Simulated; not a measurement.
# K2GeSe3: a trial structure relaxed, part 3 of 3

Aim: relax K2GeSe3 from this start, ScCo3B2 type (P6/mmm, No. 191), and see where it ends.

DFT PBE, scalar-relativistic, plane waves, PAW. Earlier steps stand in the parts before.

## 4. Relaxation repeated

input.yaml

```yaml
crystal:
  lattice:
    - [6.0579192294, 0.0, 0.0]
    - [-3.0289596147, 5.2463119467, 0.0]
    - [0.0, 0.0, 5.4157798921]
  atoms:
    - { symbol: K, position: [0.3333333333, 0.6666666667, 0.0] }
    - { symbol: K, position: [0.6666666667, 0.3333333333, 0.0] }
    - { symbol: Ge, position: [0.0, 0.0, 0.0] }
    - { symbol: Se, position: [0.5, 0.0, 0.5] }
    - { symbol: Se, position: [0.5, 0.5, 0.5] }
    - { symbol: Se, position: [0.0, 0.5, 0.5] }
basis:
  ecutwfc: 420
kpoints:
  mp_grid: { grid: [6, 6, 8] }
hamiltonian:
  xc: pbe
scf:
  occupations: { method: gaussian, width: 0.1 }
output:
  forces: true
  stress: true
  eigenvalues: true
relax:
  adjacent_minimum: "off"
  f_tol: 0.01
  max_steps: 80
  cell: { stress_tol: 0.05 }
```

Started as:

```sh
$ dft run input.yaml --threads 1 --pin off --max-ram 2560MiB --backend cpu --events-out ev --progress --plain --runs-dir out
```

Output (excerpt; [...] marks lines left out):

```text
Warning: RAYON_NUM_THREADS=1 ignored (pool sized by the plan → 1); use --threads N
[...]
Pseudopotentials: kind: paw
Pseudopotential: K, paw, valence charge 9, recommended cutoff 420 eV (normal), K.paw
Pseudopotential: Ge, paw, valence charge 14, recommended cutoff 420 eV (normal), Ge.paw
Pseudopotential: Se, paw, valence charge 16, recommended cutoff 420 eV (normal), Se.paw
Functional definition: PBE
[...]
Crystal: 6 atoms, lattice volume = 172.123 Å³
[...]
  cell:  # Å, volume = 172.1229 Å³
    - [6.057919229379995, 0.0, 0.0]
    - [-3.0289596146899975, 5.246311946717325, 0.0]
    - [0.0, 0.0, 5.4157798921]
  atoms:
    - { symbol: K, position: [0.3333333333333333, 0.6666666666666667, 0.0] }
    - { symbol: K, position: [0.6666666666666666, 0.3333333333333333, 0.0] }
    - { symbol: Ge, position: [0.0, 0.0, 0.0] }
    - { symbol: Se, position: [0.5, 0.0, 0.49999999999999994] }
    - { symbol: Se, position: [0.5, 0.5, 0.49999999999999994] }
    - { symbol: Se, position: [0.0, 0.5, 0.49999999999999994] }
```

Run time: 28 s. Hardware: 1 thread of Arm Neoverse V2, shared host; peak memory 0.56 GiB.

Relaxation path:

```csv
step,E - E(step 1) (eV/cell),largest force component (eV/Å),pressure (GPa),volume (Å³)
1,0.0000,0.0000,0.01,172.12
2,0.0000,0.0000,0.01,172.12
```

Step 1 is the start. Step 2 repeats the geometry before it on a plane-wave basis chosen anew for that cell, so its energy need not be comparable with the rows above.

|  | before | after | change |
| --- | --- | --- | --- |
| a (Å) | 6.058 | 6.058 | 0.0 % |
| b (Å) | 6.058 | 6.058 | 0.0 % |
| c (Å) | 5.416 | 5.416 | 0.0 % |
| volume (Å³/atom) | 28.69 | 28.69 | 0.0 % |
| shortest distance (Å) | 3.029 | 3.029 | 0.0 % |
| space group (0.01 Å) | P6/mmm | P6/mmm | same |

The run keeps the 24 symmetry operations of the start, so it could not have lowered the symmetry.

## 5. Changed: n_extra_bands 2

input.yaml, as its differences from that of step 4:

```diff
@@ -20,10 +20,6 @@
   occupations: { method: gaussian, width: 0.1 }
+  n_extra_bands: 2
 output:
   forces: true
+  eigenvalues: true
   stress: true
-  eigenvalues: true
-relax:
-  adjacent_minimum: "off"
-  f_tol: 0.01
-  max_steps: 80
-  cell: { stress_tol: 0.05 }
```

Started as:

```sh
$ dft run input.yaml --threads 1 --pin off --max-ram 2560MiB --backend cpu --events-out ev --progress --plain --runs-dir out
```

Output (excerpt; [...] marks lines left out):

```text
Warning: RAYON_NUM_THREADS=1 ignored (pool sized by the plan → 1); use --threads N
scf.n_extra_bands = 2 over 40 filled bands (N_el = 80.0): the run solves 42 bands
[...]
Pseudopotentials: kind: paw
Pseudopotential: K, paw, valence charge 9, recommended cutoff 420 eV (normal), K.paw
Pseudopotential: Ge, paw, valence charge 14, recommended cutoff 420 eV (normal), Ge.paw
Pseudopotential: Se, paw, valence charge 16, recommended cutoff 420 eV (normal), Se.paw
[...]
  atom   3  Ge    -0.00000000     0.00000000     0.00000000
  atom   4  Se     0.00000000     0.00000000     0.00000000
  atom   5  Se     0.00000000    -0.00000000     0.00000000
  atom   6  Se     0.00000000    -0.00000000     0.00000000
[...]
--- Stress (GPa, compression-positive) ---
        0.017294      -0.000000       0.000000
        0.000000       0.017294       0.000000
        0.000000       0.000000       0.007875
  P = ⅓ Tr σ = 0.0142 GPa (0.142 kbar)
--- Band table (eV; the first three rows and the last of 35) ---
[...]
```

It took 12 s on 1 thread of Arm Neoverse V2, shared host; peak memory 0.53 GiB.

| run | ending | energy change | pressure (GPa) | gap (eV) | force (eV/Å) | cycles | time |
| --- | --- | --- | --- | --- | --- | --- | --- |
| step 4 | converged | 0 | 0.0 | 0.00 | 0.00 | - | 28 s |
| variant | converged | 0.0 meV/atom | 0.0 | 0.00 | 0.00 | 8 | 12 s |

Same state: the changed band count leaves the energy within 0.5 meV/atom.

## 6. Results

This closing draws on all 3 parts. Changes of volume or cell count from the first structure of part 1.

Formation energies count from the elements, computed with the same settings in runs not shown here.

```
                          quantity                                                                       value
                              cell  a = 6.058 Å, b = 6.058 Å, c = 5.416 Å, α = 90.00°, β = 90.00°, γ = 120.00°
                       space group                                                            P6/mmm (No. 191)
                            volume                                                               28.69 Å³/atom
                   gap on the mesh                                                                none (metal)
formation energy from the elements                                                              +0.078 eV/atom
```

What this shows: The space group stayed P6/mmm, and from the first guess the volume went from 31.76 to 28.69 Å³/atom. The formation energy of +0.08 eV/atom is positive, so the elements lie lower than this structure; another structure of the compound can lie lower.
